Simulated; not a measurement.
# WSe2N2: the cost of one run

Program: an electronic-structure code. Level of theory: DFT PBE+D3(BJ), scalar-relativistic, plane waves, PAW. These are calculated values, not measurements.

4 further runs of the same task are left out: 4 set aside as unsound or not needed.

## Step 1: The system as given

It takes space group P-6m2 (No. 187, hexagonal). The conventional cell has a = 3.286 Å, b = 3.286 Å, c = 32.000 Å, α = 90.00°, β = 90.00°, γ = 120.00°. W (site symmetry -6m2) has 6 Se at 2.54 Å as nearest neighbours. Se (site symmetry 3m) has 3 W at 2.54 Å as nearest neighbours.

As a file:

```cif
data_structure
_symmetry_space_group_name_H-M 'P 1'
_symmetry_Int_Tables_number 1
_cell_length_a 3.2858
_cell_length_b 3.2858
_cell_length_c 32.0000
_cell_angle_alpha 90.000
_cell_angle_beta 90.000
_cell_angle_gamma 120.000
_cell_volume 299.19
loop_
_atom_site_label
_atom_site_type_symbol
_atom_site_fract_x
_atom_site_fract_y
_atom_site_fract_z
_atom_site_occupancy
W1 W 0.00000 0.00000 0.50000 1
Se1 Se 0.33333 0.66667 0.55264 1
Se2 Se 0.33333 0.66667 0.44736 1
```

This sheet was relaxed beforehand with the same method; its gap on the mesh is 1.67 eV.

## Step 3: The grid

Atoms count from 1 in the order of the input.

N2 is moved over the surface cell; relaxed at each place: the height of the adsorbate's atoms; substrate rigid; the origin of the map has the adsorbate above Se2.

The axes are (1) position of N4 along the first surface vector, from above Se2: 6 values from 0.000 to 0.833, periodic; (2) position of N4 along the second surface vector, from above Se2: 6 values from 0.000 to 0.833, periodic.

Relaxed at each point: the height of the adsorbate's atoms; substrate rigid. Points are written as (first, second).

The two vectors of the plane (Å): (3.286, 0.000, 0.000); (-1.643, 2.845, 0.000).

(The set-up runs are not shown.)

## Step 4: Grid point (0/6, 0/6) of the map's two axes

The input, input.yaml:

```yaml
crystal:
  lattice:
    - [3.2857533546, 0.0, 0.0]
    - [-1.6428766773, 2.8455458757, 0.0]
    - [0.0, 0.0, 19.9687096]
  atoms:
    - { symbol: W, position: [0.0, 0.0, 0.2846631011] }
    - { symbol: Se, position: [0.3333333333, 0.6666666667, 0.3690128079] }
    - { symbol: Se, position: [0.3333333333, 0.6666666667, 0.2003133943] }
    - { symbol: "N", position: [0.3333333333, 0.6666666667, 0.4751789069] }
    - { symbol: "N", position: [0.3333333333, 0.6666666667, 0.5302650903] }
basis:
  ecutwfc: 420
kpoints:
  mp_grid: { grid: [9, 9, 1] }
hamiltonian:
  xc: pbe
  pseudopotentials: { kind: paw, paw: { folder: soft_1 } }
  dispersion: d3bj
scf:
  occupations: { method: gaussian, width: 0.05 }
output:
  forces: true
  eigenvalues: true
relax:
  adjacent_minimum: "off"
  f_tol: 0.025
  max_steps: 16
  constraints: [{ sites: [0, 1, 2] }, { sites: [3, 4], fix: xy }]
efield:
  axis: 3
  dipole_correction: true
  ramp_width: 0.04
```

Run with:

```bash
$ dft run input.yaml --threads 1 --pin off --max-ram 3072MiB --backend cpu --events-out ev --progress --plain --runs-dir out
```

Q: Estimate wall time and peak memory on 1 thread of Intel Xeon 6975P-C (Granite Rapids), shared host.

About 48 s, with a peak of 0.47 GiB.
